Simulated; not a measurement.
**CCuS₂, charge +1: a pair, distance and slip**

A grid of calculations on CCuS₂, charge +1, to see where the energy is lowest and how it rises around there.

Program: an electronic-structure code. Level of theory: RKS PBE0-D4/def2-SVPD. These are calculated values, not measurements.

## Step 1: Where the work starts

4 atoms, charge 1, spin multiplicity 1.

Atoms are counted from 1 here; the program's logs count them from 0.

Bond lengths: Cu1–S4 2.177 Å, S2–C3 1.543 Å, C3–S4 1.619 Å. Angles: S2–C3–S4 173.9°, Cu1–S4–C3 97.0°.

Geometry (Å):

```csv
atom,x (Å),y (Å),z (Å)
Cu1,-0.2440,0.2175,-2.1429
S2,1.0340,-0.9248,1.6198
C3,0.1206,-0.1076,0.6819
S4,-0.9106,0.8149,-0.1589
```

## Step 2: Relaxing the molecule

The input, input.yaml:

```yaml
crystal:
  periodic: [false, false, false]
  atoms:
    - { symbol: Cu, position_ang: [-0.243963, 0.217523, -2.142902] }
    - { symbol: S, position_ang: [1.033972, -0.924764, 1.619838] }
    - { symbol: C, position_ang: [0.120554, -0.107632, 0.681933] }
    - { symbol: S, position_ang: [-0.910563, 0.814872, -0.158869] }
total_charge: 1
basis:
  gaussian: { orbitals: def2-SVPD }
hamiltonian:
  xc: pbe0
  dispersion: d4
output:
  forces: true
relax:
  f_tol: 0.003
  max_steps: 120
```

Launch:

```
> dft run input.yaml --threads 1 --pin off --max-ram 2560MiB --backend cpu --events-out ev --progress --plain --runs-dir out
```

Log, shortened:

```text
Warning: RAYON_NUM_THREADS=1 ignored (pool sized by the plan → 1); use --threads N
[...]
Functional definition: PBE0
[...]
1139 factors; integrals over basis functions are off by at most 3.7e-4 eV
[...]
mean field -67312.25362381 eV, -2473.6796947908 hartree, gradient 2.7e-5 eV, S^2 0.000000; 0 other end points of the search recorded, 0 dependent functions left out
[...]
reference -67312.25367451 eV, -2473.6796966541 hartree; 33, 33 occupied and 75, 75 virtual orbitals, 1139 factors
relax step   1: F+E_penalty+E_count = -67312.37145702 eV  Δ(F+E_penalty+E_count) = +0.000e0 eV  max|allowed force component| = 6.454e-1 eV/Å  Δτ_max = 0.0000 Å  (34 SCF iters, accepted)
[...]
relax step   4: F+E_penalty+E_count = -67312.39236514 eV  Δ(F+E_penalty+E_count) = -1.580e-4 eV  max|allowed force component| = 2.366e-2 eV/Å  Δτ_max = 0.0061 Å  (30 SCF iters, accepted)
[...]
relax step   5: F+E_penalty+E_count = -67312.39247614 eV  Δ(F+E_penalty+E_count) = -1.110e-4 eV  max|allowed force component| = 2.298e-3 eV/Å  Δτ_max = 0.0039 Å  (38 SCF iters, accepted)
1139 factors; integrals over basis functions are off by at most 3.5e-4 eV
[...]
mean field -67312.27480995 eV, -2473.6804733672 hartree, gradient 2.3e-5 eV, S^2 0.000000; 1 other end points of the search recorded, 0 dependent functions left out
[...]
reference -67312.27486030 eV, -2473.6804752174 hartree; 33, 33 occupied and 75, 75 virtual orbitals, 1139 factors
Total energy: -67312.39252649 eV, -2473.6847993701 hartree
Atom 0 at    -0.243804     0.217368    -2.176352 Å, force     0.000550    -0.000493    -0.001086 eV/Å
Atom 1 at     1.028593    -0.919952     1.614346 Å, force     0.000883    -0.000790    -0.000630 eV/Å
Atom 2 at     0.116185    -0.103714     0.702031 Å, force    -0.000024     0.000022     0.002298 eV/Å
Atom 3 at    -0.900973     0.806297    -0.140025 Å, force    -0.001409     0.001261    -0.000583 eV/Å
Dipole moment:     0.153188    -0.137324    -0.586170 e Å
```

It took 28 s on 1 thread of Arm Neoverse V2, shared host; peak memory 0.25 GiB.

The steps of the relaxation:

```csv
step,energy from step 1 (eV),largest force component (eV/Å)
1,0.0000,0.6454
2,-0.0154,0.2908
3,-0.0207,0.0430
4,-0.0209,0.0237
5,-0.0210,0.0023
```

Bond lengths before and after, largest changes first:

```csv
bond,before (Å),after (Å),change (Å)
Cu1–S4,2.177,2.219,+0.043
S2–C3,1.543,1.527,-0.016
C3–S4,1.619,1.604,-0.015
```

## Step 3: Reference: CS2 by itself

The input, input.yaml:

```yaml
crystal:
  periodic: [false, false, false]
  atoms:
    - { symbol: S, position_ang: [1.028593, -0.919952, 1.614346] }
    - { symbol: C, position_ang: [0.116185, -0.103714, 0.702031] }
    - { symbol: S, position_ang: [-0.900973, 0.806297, -0.140025] }
basis:
  gaussian: { orbitals: def2-SVPD }
hamiltonian:
  xc: pbe0
  dispersion: d4
output:
  forces: true
```

Launch:

```
> dft run input.yaml --threads 1 --pin off --max-ram 2560MiB --backend cpu --events-out ev --progress --plain --runs-dir out
```

Log, shortened:

```text
Warning: RAYON_NUM_THREADS=1 ignored (pool sized by the plan → 1); use --threads N
[...]
[... 1 set-up line as earlier in the session ...]
[...]
694 factors; integrals over basis functions are off by at most 7.7e-4 eV
[...]
mean field -22691.36552666 eV, -833.8923023447 hartree, gradient 4.3e-5 eV, S^2 0.000000; 0 other end points of the search recorded, 0 dependent functions left out
[...]
reference -22691.36556344 eV, -833.8923036966 hartree; 19, 19 occupied and 55, 55 virtual orbitals, 694 factors
Total energy: -22691.42989679 eV, -833.8946679035 hartree
Atom 0 at     1.028593    -0.919952     1.614346 Å, force     0.989232    -0.885057     0.736301 eV/Å
Atom 1 at     0.116185    -0.103714     0.702031 Å, force    -2.333427     2.087738    -1.622301 eV/Å
Atom 2 at    -0.900973     0.806297    -0.140025 Å, force     1.344195    -1.202681     0.886000 eV/Å
Dipole moment:     0.058554    -0.052378     0.068649 e Å
```

Run time: 1.3 s. Hardware: 1 thread of Arm Neoverse V2, shared host; peak memory 0.12 GiB.

## Step 4: Reference: Cu+ by itself

The input, input.yaml:

```yaml
crystal:
  periodic: [false, false, false]
  atoms:
    - { symbol: Cu, position_ang: [-0.243804, 0.217368, -2.176352] }
total_charge: 1
basis:
  gaussian: { orbitals: def2-SVPD }
hamiltonian:
  xc: pbe0
```

Launch:

```
> dft run input.yaml --threads 1 --pin off --max-ram 2560MiB --backend cpu --events-out ev --progress --plain --runs-dir out
```

Log:

```text
Warning: RAYON_NUM_THREADS=1 ignored (pool sized by the plan → 1); use --threads N
Engine: dft, aarch64-unknown-linux-gnu
[... 1 set-up line as earlier in the session ...]
  parameter a = 0.25
  parameter kappa = 0.804
  parameter beta = 0.06672455060314922
  exchange = (1 - a)*pbe_x(kappa = kappa, mu = beta*pi^2/3) + a*exact_x
  correlation = pbe_c(beta = beta)
257 factors; integrals over basis functions are off by at most 1.4e-4 eV
mean field evaluation 1: about -44597.7299 eV, gradient 1.1e2 eV
mean field evaluation 2: about -43786.0940 eV, gradient 2.5e2 eV
mean field evaluation 4: about -44618.6406 eV, gradient 2.0e1 eV
mean field evaluation 8: about -44619.0981 eV, gradient 2.0e-2 eV
mean field -44619.09814261 eV, -1639.7216128301 hartree, gradient 9.0e-5 eV, S^2 0.000000; 0 other end points of the search recorded, 0 dependent functions left out
reference -44619.09814594 eV, -1639.7216129524 hartree; 14, 14 occupied and 20, 20 virtual orbitals, 257 factors
Total energy: -44619.09814594 eV, -1639.7216129524 hartree
```

It took 0.34 s on 1 thread of Arm Neoverse V2, shared host; peak memory 0.069 GiB.

## Step 5: Setting up the map

The axes are (1) separation of S4 and Cu1 along their line in the relaxed pair: 11 values from 1.864 to 3.864 Å; (2) sideways slip of Cu1: 11 values from −1.5 Å.

Nothing else is relaxed (both partners rigid). Energies count from the ion and the molecule far apart, frozen as in the relaxed pair, each in its own basis (no counterpoise correction). Points are written as (first, second).

Of the runs on the grid, 3 are shown in the steps below; the others differ only in the two coordinates.

## Step 6: Grid point (2.842 Å, 1.2 Å)

The input, input.yaml:

```yaml
crystal:
  periodic: [false, false, false]
  atoms:
    - { symbol: Cu, position_ang: [0.761131, -0.682062, -2.270556] }
    - { symbol: S, position_ang: [1.028593, -0.919952, 1.614346] }
    - { symbol: C, position_ang: [0.116185, -0.103714, 0.702031] }
    - { symbol: S, position_ang: [-0.900973, 0.806297, -0.140025] }
total_charge: 1
basis:
  gaussian: { orbitals: def2-SVPD }
hamiltonian:
  xc: pbe0
  dispersion: d4
output:
  forces: true
```

Launch:

```
> dft run input.yaml --threads 1 --pin off --max-ram 2560MiB --backend cpu --events-out ev --progress --plain --runs-dir out
```

Log, shortened:

```text
Warning: RAYON_NUM_THREADS=1 ignored (pool sized by the plan → 1); use --threads N
[...]
[... 1 set-up line as earlier in the session ...]
[...]
1057 factors; integrals over basis functions are off by at most 7.7e-4 eV
[...]
mean field -67311.40146732 eV, -2473.6483786175 hartree, gradient 2.4e-5 eV, S^2 0.000000; 0 other end points of the search recorded, 0 dependent functions left out
[...]
reference -67311.40151962 eV, -2473.6483805393 hartree; 33, 33 occupied and 75, 75 virtual orbitals, 1057 factors
Total energy: -67311.53869248 eV, -2473.6534215491 hartree
Atom 0 at     0.761131    -0.682062    -2.270556 Å, force    -0.533278     0.477526     0.664660 eV/Å
Atom 1 at     1.028593    -0.919952     1.614346 Å, force     0.583256    -0.521822     0.469522 eV/Å
Atom 2 at     0.116185    -0.103714     0.702031 Å, force    -1.116189     0.998668    -0.777841 eV/Å
Atom 3 at    -0.900973     0.806297    -0.140025 Å, force     1.066212    -0.954372    -0.356340 eV/Å
Dipole moment:     0.375648    -0.336556    -0.941648 e Å
```

It took 4.8 s on 1 thread of Arm Neoverse V2, shared host; peak memory 0.23 GiB.

On the map this point reads −1.01 eV.

## Step 7: The run at (3.590 Å, −1.5 Å)

Edit input.yaml of step 6 so:

```diff
@@ -3,3 +3,3 @@
   atoms:
-    - { symbol: Cu, position_ang: [0.761131, -0.682062, -2.270556] }
+    - { symbol: Cu, position_ang: [-0.863608, 0.77137, -4.03046] }
     - { symbol: S, position_ang: [1.028593, -0.919952, 1.614346] }
```

Launch:

```
> dft run input.yaml --threads 1 --pin off --max-ram 2560MiB --backend cpu --events-out ev --progress --plain --runs-dir out
```

Log, shortened:

```text
Warning: RAYON_NUM_THREADS=1 ignored (pool sized by the plan → 1); use --threads N
[...]
[... 1 set-up line as earlier in the session ...]
[...]
1057 factors; integrals over basis functions are off by at most 7.7e-4 eV
[...]
mean field -67310.86679852 eV, -2473.6287299014 hartree, gradient 2.4e-5 eV, S^2 0.000000; 0 other end points of the search recorded, 0 dependent functions left out
[...]
reference -67310.86685865 eV, -2473.6287321113 hartree; 33, 33 occupied and 75, 75 virtual orbitals, 1057 factors
Total energy: -67310.96104771 eV, -2473.6321934951 hartree
Atom 0 at    -0.863608     0.771370    -4.030460 Å, force     0.024731    -0.021969     0.430748 eV/Å
Atom 1 at     1.028593    -0.919952     1.614346 Å, force     0.496210    -0.443961     0.355595 eV/Å
Atom 2 at     0.116185    -0.103714     0.702031 Å, force    -1.334539     1.193988    -1.033933 eV/Å
Atom 3 at    -0.900973     0.806297    -0.140025 Å, force     0.813598    -0.728058     0.247589 eV/Å
Dipole moment:    -0.239866     0.213924    -1.964115 e Å
```

It took 4.6 s on 1 thread of Arm Neoverse V2, shared host; peak memory 0.22 GiB.

That is −0.43 eV from the zero.

## Step 8: Point (2.235 Å, 0.0 Å)

Edit input.yaml of step 7 so:

```diff
@@ -3,3 +3,3 @@
   atoms:
-    - { symbol: Cu, position_ang: [-0.863608, 0.77137, -4.03046] }
+    - { symbol: Cu, position_ang: [-0.239158, 0.213204, -2.190749] }
     - { symbol: S, position_ang: [1.028593, -0.919952, 1.614346] }
```

Launch:

```
> dft run input.yaml --threads 1 --pin off --max-ram 2560MiB --backend cpu --events-out ev --progress --plain --runs-dir out
```

Log, shortened:

```text
Warning: RAYON_NUM_THREADS=1 ignored (pool sized by the plan → 1); use --threads N
[...]
[... 1 set-up line as earlier in the session ...]
[...]
1057 factors; integrals over basis functions are off by at most 7.5e-4 eV
[...]
mean field -67312.27409554 eV, -2473.6804471130 hartree, gradient 3.1e-5 eV, S^2 0.000000; 0 other end points of the search recorded, 0 dependent functions left out
[...]
reference -67312.27414595 eV, -2473.6804489654 hartree; 33, 33 occupied and 75, 75 virtual orbitals, 1057 factors
Total energy: -67312.39165454 eV, -2473.6847673266 hartree
Atom 0 at    -0.239158     0.213204    -2.190749 Å, force    -0.030325     0.027179     0.099549 eV/Å
Atom 1 at     1.028593    -0.919952     1.614346 Å, force     0.004594    -0.004111     0.001947 eV/Å
Atom 2 at     0.116185    -0.103714     0.702031 Å, force    -0.013128     0.011745    -0.010266 eV/Å
Atom 3 at    -0.900973     0.806297    -0.140025 Å, force     0.038859    -0.034813    -0.091230 eV/Å
Dipole moment:     0.153017    -0.137173    -0.592586 e Å
```

Wall time 4.2 s (1 thread of Arm Neoverse V2, shared host); peak memory 0.23 GiB.

On the map this point reads −1.86 eV.

## Step 9: All points together

121 points were computed. Energies in eV, from the ion and the molecule far apart, frozen as in the relaxed pair, each in its own basis (no counterpoise correction):

```tsv
sideways slip of Cu1 (Å) ↓, separation of S4 and Cu1 along their line in the relaxed pair (Å) →	1.864	1.944	2.074	2.235	2.419	2.622	2.842	3.078	3.328	3.590	3.864
1.5	−1.71	−1.68	−1.59	−1.44	−1.27	−1.08	−0.89	−0.72	−0.57	−0.45	−0.35
1.2	−1.73	−1.75	−1.71	−1.59	−1.42	−1.22	−1.01	−0.82	−0.65	−0.50	−0.39
0.9	−1.62	−1.73	−1.78	−1.72	−1.55	−1.35	−1.12	−0.91	−0.71	−0.55	−0.42
0.6	−1.37	−1.62	−1.80	−1.80	−1.67	−1.46	−1.22	−0.98	−0.77	−0.59	−0.45
0.3	−1.11	−1.48	−1.78	−1.85	−1.74	−1.53	−1.28	−1.03	−0.81	−0.62	−0.47
0.0	−1.02	−1.43	−1.77	−1.86	−1.76	−1.55	−1.30	−1.04	−0.82	−0.63	−0.48
−0.3	−1.17	−1.51	−1.79	−1.85	−1.73	−1.51	−1.27	−1.02	−0.80	−0.62	−0.47
−0.6	−1.44	−1.64	−1.79	−1.78	−1.64	−1.43	−1.19	−0.96	−0.76	−0.59	−0.45
−0.9	−1.62	−1.70	−1.73	−1.65	−1.49	−1.30	−1.08	−0.88	−0.70	−0.55	−0.42
−1.2	−1.62	−1.62	−1.57	−1.46	−1.31	−1.14	−0.95	−0.78	−0.62	−0.49	−0.38
−1.5	−1.46	−1.43	−1.35	−1.25	−1.11	−0.96	−0.81	−0.67	−0.54	−0.43	−0.34
```

The largest force on an atom (eV/Å) at each point:

```csv
"sideways slip of Cu1 (Å) ↓, separation of S4 and Cu1 along their line in the relaxed pair (Å) →",1.864,1.944,2.074,2.235,2.419,2.622,2.842,3.078,3.328,3.590,3.864
1.5,1.8,1.9,1.9,1.9,1.9,2.0,2.1,2.3,2.5,2.6,2.8
1.2,1.2,1.1,1.1,1.2,1.3,1.5,1.7,1.9,2.1,2.4,2.6
0.9,2.0,1.0,0.7,0.9,1.3,1.4,1.4,1.6,1.9,2.2,2.4
0.6,4.0,2.3,0.6,0.6,1.2,1.3,1.4,1.4,1.7,2.0,2.3
0.3,5.8,3.6,1.3,0.3,1.0,1.2,1.3,1.3,1.6,1.9,2.2
0.0,6.4,4.0,1.5,0.1,0.9,1.1,1.2,1.2,1.6,1.9,2.1
−0.3,5.5,3.4,1.3,0.3,1.0,1.1,1.1,1.2,1.5,1.8,2.1
−0.6,3.8,2.3,0.8,0.6,1.0,1.1,1.1,1.3,1.6,1.9,2.1
−0.9,2.0,1.2,0.5,0.9,1.1,1.1,1.2,1.4,1.7,1.9,2.1
−1.2,0.8,0.7,0.8,1.0,1.1,1.1,1.3,1.5,1.8,2.0,2.2
−1.5,0.9,0.9,1.0,1.1,1.2,1.3,1.5,1.7,1.9,2.1,2.2
```

## Step 10: What came out

| quantity | value |
| --- | --- |
| lowest point | (2.235 Å, 0.0 Å), −1.86 eV |
| highest computed point | (3.864 Å, −1.5 Å), 1.52 eV above the lowest |
| largest force on an atom (eV/Å) | 0.1 at (2.235 Å, 0.0 Å) to 6.4 at (1.864 Å, 0.0 Å); 0.1 at the lowest point |
| time for the whole task | 9.6 min on 1 thread, shared host |

**Reading.** The lowest computed point is at (2.235 Å, 0.0 Å), −1.86 eV from the ion and the molecule far apart, frozen as in the relaxed pair, each in its own basis (no counterpoise correction). No other kind of well shows on this grid. The highest computed point, (3.864 Å, −1.5 Å), lies 1.52 eV above the lowest. Round the minimum the two coordinates are nearly uncoupled. Without a counterpoise correction the wells come out somewhat too deep.
